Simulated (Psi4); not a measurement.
# BH3O3 (boric acid) at PBE/def2-SVPD, part 2 of 2

Psi4 1.11. The steps go on from the part before.

## (3) The doublet anion: energy and gradient at UPBE/def2-SVPD

Contents of bh3o3.xyz:

```xyz
7
BH3O3
O     -1.329950    -0.251650     0.184550
B      0.000000     0.000000    -0.000010
O      0.430260     1.279290    -0.210830
O      0.899670    -1.027640     0.026210
H     -1.506600    -1.184610     0.322580
H     -0.292710     1.910130    -0.207270
H      1.799320    -0.725540    -0.115220
```

Contents of job.py:

```python
import psi4

psi4.set_memory(2200000000)
psi4.set_num_threads(1)
psi4.core.set_output_file('bh3o3.out', False)

with open('bh3o3.xyz') as f:
    atoms = ''.join(f.readlines()[2:])
mol = psi4.geometry('-1 2\n' + atoms + 'symmetry c1')

psi4.set_options({
    'basis': 'def2-SVPD',
    'reference': 'uks',
    'puream': True,
    'e_convergence': 1e-09,
    'd_convergence': 1e-08,
    'scf_type': 'pk',
    'dft_radial_points': 99,
    'dft_spherical_points': 590,
    'maxiter': 100,
})

E = psi4.gradient('pbe')
print('gradient / Eh bohr^-1')
print(E.np.round(6))
```

Run with:

```bash
python job.py
```

bh3o3.out:

```text
gradient() will perform analytic gradient computation.

   => Loading Basis Set <=

    Name: DEF2-SVPD
    Role: ORBITAL
    Keyword: BASIS

         ---------------------------------------------------------
                                   SCF
                              UKS Reference
                        1 Threads,   2098 MiB Core
         ---------------------------------------------------------

  ==> Geometry <==

    Molecular point group: c1
    Full point group: C1

    Geometry (in Angstrom), charge = -1, multiplicity = 2:

       Center              X                  Y                   Z               Mass
    ------------   -----------------  -----------------  -----------------  -----------------
         O           -1.329945004315    -0.251649674987     0.184568366306    15.994914619570
         B            0.000004995685     0.000000325013     0.000008366306    11.009305360000
         O            0.430264995685     1.279290325013    -0.210811633694    15.994914619570
         O            0.899674995685    -1.027639674987     0.026228366306    15.994914619570
         H           -1.506595004315    -1.184609674987     0.322598366306     1.007825032230
         H           -0.292705004315     1.910130325013    -0.207251633694     1.007825032230
         H            1.799324995685    -0.725539674987    -0.115201633694     1.007825032230

  Running in c1 symmetry.

  Rotational constants: A =      0.33392  B =      0.33392  C =      0.16696 [cm^-1]
  Rotational constants: A =  10010.81168  B =  10010.73689  C =   5005.38714 [MHz]
  Nuclear repulsion =  116.439590226249052

  Charge       = -1
  Multiplicity = 2
  Electrons    = 33
  Nalpha       = 17
  Nbeta        = 16

  ==> Algorithm <==

  SCF Algorithm Type is PK.
  DIIS enabled.
  MOM disabled.
  Fractional occupation disabled.
  Guess Type is SAD.
  Energy threshold   = 1.00e-09
  Density threshold  = 1.00e-08
  Integral threshold = 1.00e-12

  ==> Primary Basis <==

  Basis Set: DEF2-SVPD
    Blend: DEF2-SVPD
    Number of shells: 47
    Number of basis functions: 113
    Number of Cartesian functions: 121
    Spherical Harmonics?: true
    Max angular momentum: 2

  ==> DFT Potential <==

   => LibXC <=

    Version 7.1.2

   => Composite Functional: PBE <=

    PBE GGA Exchange-Correlation Functional

    Deriv               =              1
    GGA                 =           TRUE
    Meta                =          FALSE

    Exchange Hybrid     =          FALSE
    MP2 Hybrid          =          FALSE

   => Exchange Functionals <=

    1.0000     XC_GGA_X_PBE

   => Correlation Functionals <=

    1.0000     XC_GGA_C_PBE

   => LibXC Density Thresholds  <==

    XC_GGA_C_PBE:  1.00E-12
    XC_GGA_X_PBE:  1.00E-15

   => Molecular Quadrature <=

    Radial Scheme          =       TREUTLER
    Pruning Scheme         =           NONE
    Nuclear Scheme         =       TREUTLER

    Blocking Scheme        =         OCTREE
    BS radius alpha        =              1
    Pruning alpha          =              1
    Radial Points          =             99
    Spherical Points       =            590
    Total Points           =         392883
    Total Blocks           =           2844
    Max Points             =            256
    Max Functions          =            112
    Weights Tolerance      =       1.00E-15

  ==> Integral Setup <==

  Using in-core PK algorithm.
   Calculation information:
      Number of atoms:                   7
      Number of AO shells:              47
      Number of primitives:             77
      Number of atomic orbitals:       121
      Number of basis functions:       113

      Integral cutoff                 1.00e-12
      Number of threads:                 1

  Performing in-core PK
  Using 41492922 doubles for integral storage.
  We computed 630634 shell quartets total.
  Whereas there are 636756 unique shell quartets.

  ==> DiskJK: Disk-Based J/K Matrices <==

    J tasked:                  Yes
    K tasked:                   No
    wK tasked:                  No
    Memory [MiB]:             1243
    Schwarz Cutoff:          1E-12

  Cached 25.0% of DFT collocation blocks in 0.284 [GiB].

  Minimum eigenvalue in the overlap matrix is 2.6931708199E-04.
  Reciprocal condition number of the overlap matrix is 3.0562708656E-05.
    Using symmetric orthogonalization.

  ==> Pre-Iterations <==

  SCF Guess: Superposition of Atomic Densities via on-the-fly atomic UHF (no occupation information).

   -------------------------
    Irrep   Nso     Nmo
   -------------------------
     A        113     113
   -------------------------
    Total     113     113
   -------------------------

  ==> Iterations <==

                        Total Energy        Delta E     RMS |[F,P]|

   @UKS iter SAD:  -251.52785223933236   -2.51528e+02   0.00000e+00
   @UKS iter   1:  -251.13949499340777    3.88357e-01   1.15879e-02 ADIIS/DIIS
   @UKS iter   2:  -242.46201125708427    8.67748e+00   3.68925e-02 ADIIS/DIIS
   @UKS iter   3:  -251.89018324428477   -9.42817e+00   5.27964e-03 ADIIS/DIIS
   @UKS iter   4:  -252.01377178568083   -1.23589e-01   1.37172e-03 ADIIS/DIIS
   @UKS iter   5:  -252.02183850973989   -8.06672e-03   8.63363e-04 ADIIS/DIIS
   @UKS iter   6:  -252.02590684834777   -4.06834e-03   2.41430e-04 ADIIS/DIIS
   @UKS iter   7:  -252.02618111480527   -2.74266e-04   7.14183e-05 DIIS
   @UKS iter   8:  -252.02620876954342   -2.76547e-05   1.60891e-05 DIIS
   @UKS iter   9:  -252.02621029907561   -1.52953e-06   8.82321e-06 DIIS
   @UKS iter  10:  -252.02621070229080   -4.03215e-07   5.08604e-06 DIIS
   @UKS iter  11:  -252.02621082782150   -1.25531e-07   1.37046e-06 DIIS
   @UKS iter  12:  -252.02621084180481   -1.39833e-08   1.48961e-07 DIIS
   @UKS iter  13:  -252.02621084200305   -1.98241e-10   4.11325e-08 DIIS
   @UKS iter  14:  -252.02621084201394   -1.08855e-11   7.22635e-09 DIIS
  Energy and wave function converged.

  ==> Post-Iterations <==

   Electrons on quadrature grid:
      Nalpha   =   17.0000000918 ; deviation = 9.176e-08
      Nbeta    =   16.0000001298 ; deviation = 1.298e-07
      Ntotal   =   33.0000002215 ; deviation = 2.215e-07

   @Spin Contamination Metric:   2.033713283E-04
   @S^2 Expected:                7.500000000E-01
   @S^2 Observed:                7.502033713E-01
   @S   Expected:                5.000000000E-01
   @S   Observed:                5.000000000E-01

    Orbital Energies [Eh]
    ---------------------

    Alpha Occupied:

       1A    -18.613745     2A    -18.613745     3A    -18.613691
       4A     -6.409627     5A     -0.795763     6A     -0.753616
       7A     -0.753612     8A     -0.360932     9A     -0.334586
      10A     -0.334581    11A     -0.205567    12A     -0.175769
      13A     -0.175766    14A     -0.161416    15A     -0.122001
      16A     -0.121999    17A      0.083951

    Alpha Virtual:

      18A      0.133382    19A      0.133382    20A      0.181091
      21A      0.194722    22A      0.201417    23A      0.201418
      24A      0.213264    25A      0.232518    26A      0.245048
      27A      0.245050    28A      0.270042    29A      0.281414
      30A      0.294418    31A      0.294420    32A      0.324951
      33A      0.324952    34A      0.346019    35A      0.346020
      36A      0.423396    37A      0.446937    38A      0.451800
      39A      0.451802    40A      0.459656    41A      0.479880
      42A      0.479880    43A      0.496463    44A      0.496463
      45A      0.514477    46A      0.523157    47A      0.531721
      48A      0.531724    49A      0.546534    50A      0.595045
      51A      0.595051    52A      0.637990    53A      0.637991
      54A      0.670778    55A      0.670779    56A      0.695175
      57A      0.730433    58A      0.730441    59A      0.733476
      60A      0.743631    61A      0.801226    62A      0.801227
      63A      0.812550    64A      0.812556    65A      0.848104
      66A      0.910270    67A      1.012951    68A      1.013939
      69A      1.013946    70A      1.129722    71A      1.251800
      72A      1.251805    73A      1.277538    74A      1.277542
      75A      1.451801    76A      1.498063    77A      1.551802
      78A      1.551803    79A      1.593567    80A      1.593567
      81A      1.620620    82A      1.657310    83A      1.657314
      84A      1.805234    85A      1.882150    86A      1.882158
      87A      1.926343    88A      1.930972    89A      1.930975
      90A      1.937874    91A      2.041327    92A      2.041335
      93A      2.186202    94A      2.211866    95A      2.211872
      96A      2.433795    97A      2.439024    98A      2.439041
      99A      2.910493   100A      2.984123   101A      3.007946
     102A      3.007948   103A      3.062945   104A      3.169492
     105A      3.169502   106A      3.232497   107A      3.232506
     108A      3.548416   109A      3.548430   110A      3.576805
     111A      3.966186   112A      4.001703   113A      4.001714

    Beta Occupied:

       1A    -18.613265     2A    -18.613265     3A    -18.613211
       4A     -6.409566     5A     -0.794661     6A     -0.752455
       7A     -0.752451     8A     -0.359115     9A     -0.332984
      10A     -0.332978    11A     -0.203822    12A     -0.174609
      13A     -0.174606    14A     -0.160352    15A     -0.120823
      16A     -0.120821

    Beta Virtual:

      17A      0.100296    18A      0.150007    19A      0.150008
      20A      0.188398    21A      0.211129    22A      0.211129
      23A      0.211498    24A      0.216695    25A      0.242507
      26A      0.252504    27A      0.252505    28A      0.280960
      29A      0.294747    30A      0.309060    31A      0.309062
      32A      0.332195    33A      0.332196    34A      0.355223
      35A      0.355224    36A      0.433797    37A      0.457722
      38A      0.459354    39A      0.459356    40A      0.469496
      41A      0.488714    42A      0.488714    43A      0.506113
      44A      0.506113    45A      0.520201    46A      0.534207
      47A      0.541138    48A      0.541141    49A      0.554203
      50A      0.605878    51A      0.605884    52A      0.646665
      53A      0.646667    54A      0.679269    55A      0.679269
      56A      0.701688    57A      0.737971    58A      0.737978
      59A      0.744772    60A      0.748618    61A      0.807768
      62A      0.807768    63A      0.818603    64A      0.818609
      65A      0.853155    66A      0.916030    67A      1.018764
      68A      1.018771    69A      1.020591    70A      1.136972
      71A      1.259617    72A      1.259621    73A      1.279920
      74A      1.279924    75A      1.453492    76A      1.501208
      77A      1.554838    78A      1.554839    79A      1.596810
      80A      1.596810    81A      1.624019    82A      1.660394
      83A      1.660399    84A      1.808967    85A      1.885382
      86A      1.885389    87A      1.930998    88A      1.936166
      89A      1.936169    90A      1.941579    91A      2.044196
      92A      2.044204    93A      2.191154    94A      2.215879
      95A      2.215884    96A      2.441107    97A      2.445601
      98A      2.445618    99A      2.911552   100A      2.986104
     101A      3.009524   102A      3.009527   103A      3.064847
     104A      3.171049   105A      3.171058   106A      3.233763
     107A      3.233772   108A      3.550263   109A      3.550276
     110A      3.577877   111A      3.969634   112A      4.004588
     113A      4.004599

    Final Occupation by Irrep:
              A
    DOCC [    16 ]
    SOCC [     1 ]
    NA   [    17 ]
    NB   [    16 ]

  @UKS Final Energy:  -252.02621084201394

   => Energetics <=

    Nuclear Repulsion Energy =            116.4395902262490523
    One-Electron Energy =                -581.9289611061265077
    Two-Electron Energy =                 244.2960052518284328
    DFT Exchange-Correlation Energy =     -30.8328452139649123
    Empirical Dispersion Energy =           0.0000000000000000
    VV10 Nonlocal Energy =                  0.0000000000000000
    Total Energy =                       -252.0262108420139384

  UHF NO Occupations:
  HONO-2 :   15  A 1.9999718
  HONO-1 :   16  A 1.9999718
  HONO-0 :   17  A 1.0000000
  LUNO+0 :   18  A 0.0000282
  LUNO+1 :   19  A 0.0000282
  LUNO+2 :   20  A 0.0000187
  LUNO+3 :   21  A 0.0000061

Computation Completed

Properties will be evaluated at   0.000000,   0.000000,   0.000000 [a0]

Properties computed using the SCF density matrix

 Multipole Moments:

 ------------------------------------------------------------------------------------
     Multipole            Electronic (a.u.)      Nuclear  (a.u.)        Total (a.u.)
 ------------------------------------------------------------------------------------

 L = 1.  Multiply by 2.5417464519 to convert [e a0] to [Debye]
 Dipole X            :         -0.0000090            0.0000186            0.0000096
 Dipole Y            :          0.0000101           -0.0000181           -0.0000080
 Dipole Z            :         -0.0001543            0.0001280           -0.0000263
 Magnitude           :                                                    0.0000291

 ------------------------------------------------------------------------------------

	total time  =         61 seconds =       1.02 minutes

         ------------------------------------------------------------
                                   SCF GRAD
         ------------------------------------------------------------

  ==> Geometry <==

    Molecular point group: c1
    Full point group: C1

    Geometry (in Angstrom), charge = -1, multiplicity = 2:

       Center              X                  Y                   Z               Mass
    ------------   -----------------  -----------------  -----------------  -----------------
         O           -1.329945004315    -0.251649674987     0.184568366306    15.994914619570
         B            0.000004995685     0.000000325013     0.000008366306    11.009305360000
         O            0.430264995685     1.279290325013    -0.210811633694    15.994914619570
         O            0.899674995685    -1.027639674987     0.026228366306    15.994914619570
         H           -1.506595004315    -1.184609674987     0.322598366306     1.007825032230
         H           -0.292705004315     1.910130325013    -0.207251633694     1.007825032230
         H            1.799324995685    -0.725539674987    -0.115201633694     1.007825032230

  Nuclear repulsion =  116.439590226249052

  ==> Basis Set <==

  Basis Set: DEF2-SVPD
    Blend: DEF2-SVPD
    Number of shells: 47
    Number of basis functions: 113
    Number of Cartesian functions: 121
    Spherical Harmonics?: true
    Max angular momentum: 2

  ==> DirectJKGrad: Integral-Direct SCF Gradients <==

    Gradient:                    1
    J tasked:                  Yes
    K tasked:                   No
    wK tasked:                  No
    Integrals threads:           1
    Schwarz Cutoff:          1E-12

  ==> DFT Potential <==

   => LibXC <=

    Version 7.1.2

   => Composite Functional: PBE <=

    PBE GGA Exchange-Correlation Functional

    Deriv               =              1
    GGA                 =           TRUE
    Meta                =          FALSE

    Exchange Hybrid     =          FALSE
    MP2 Hybrid          =          FALSE

   => Exchange Functionals <=

    1.0000     XC_GGA_X_PBE

   => Correlation Functionals <=

    1.0000     XC_GGA_C_PBE

   => LibXC Density Thresholds  <==

    XC_GGA_C_PBE:  1.00E-12
    XC_GGA_X_PBE:  1.00E-15

   => Molecular Quadrature <=

    Radial Scheme          =       TREUTLER
    Pruning Scheme         =           NONE
    Nuclear Scheme         =       TREUTLER

    Blocking Scheme        =         OCTREE
    BS radius alpha        =              1
    Pruning alpha          =              1
    Radial Points          =             99
    Spherical Points       =            590
    Total Points           =         392883
    Total Blocks           =           2844
    Max Points             =            256
    Max Functions          =            112
    Weights Tolerance      =       1.00E-15

  -Total Gradient:
     Atom            X                  Y                   Z
    ------   -----------------  -----------------  -----------------
       1        0.011432231245    -0.016212647145     0.000731034944
       2        0.000003671110    -0.000003388750     0.000002280146
       3       -0.019654464676    -0.001570744069     0.002456437312
       4        0.008228405339     0.017803674217    -0.003191518160
       5        0.003059579146     0.018627001519    -0.002701592790
       6        0.014668389826    -0.012194430891    -0.000147990998
       7       -0.017738258527    -0.006442989706     0.002850579061

	total time  =         17 seconds =       0.28 minutes
```

Standard output:

```text
gradient / Eh bohr^-1
[[ 1.1432e-02 -1.6213e-02  7.3100e-04]
 [ 4.0000e-06 -3.0000e-06  2.0000e-06]
 [-1.9654e-02 -1.5710e-03  2.4560e-03]
 [ 8.2280e-03  1.7804e-02 -3.1920e-03]
 [ 3.0600e-03  1.8627e-02 -2.7020e-03]
 [ 1.4668e-02 -1.2194e-02 -1.4800e-04]
 [-1.7738e-02 -6.4430e-03  2.8510e-03]]
```

Run time: 79 s. Hardware: 1 thread of Intel Xeon Platinum 8259CL at 2.50GHz (Skylake/Cascade Lake), shared host; peak memory 0.84 GiB.

## (4) Outcome

What follows sums up all 2 parts.

Level: PBE/def2-SVPD.

| quantity | value |
| --- | --- |
| singlet BH3O3: total energy | -252.05390 Eh |
| singlet BH3O3: dipole moment | 0.00 D |
| singlet BH3O3: HOMO energy | -7.74 eV |
| singlet BH3O3: LUMO energy | -0.80 eV |
| singlet BH3O3: HOMO–LUMO gap | 6.93 eV |
| doublet anion: total energy | -252.02621 Eh |
| doublet anion: HOMO energy (highest over α and β) | 2.28 eV |
| doublet anion: LUMO energy (lowest over α and β) | 2.73 eV |
| doublet anion: ⟨S²⟩ | 0.750 |
| doublet anion: largest force on an atom | 1.022 eV/Å |
| vertical electron affinity (to the doublet anion) | -0.753 eV |

In words: The anion lies 0.75 eV (72.7 kJ/mol) above the neutral: the electron isn't bound at this level, and such a value depends on the basis. The HOMO (doublet anion) lies at positive energy, 2.28 eV, from the functional's self-interaction, a short basis or an electron that isn't bound; only total energies against the neutral tell.
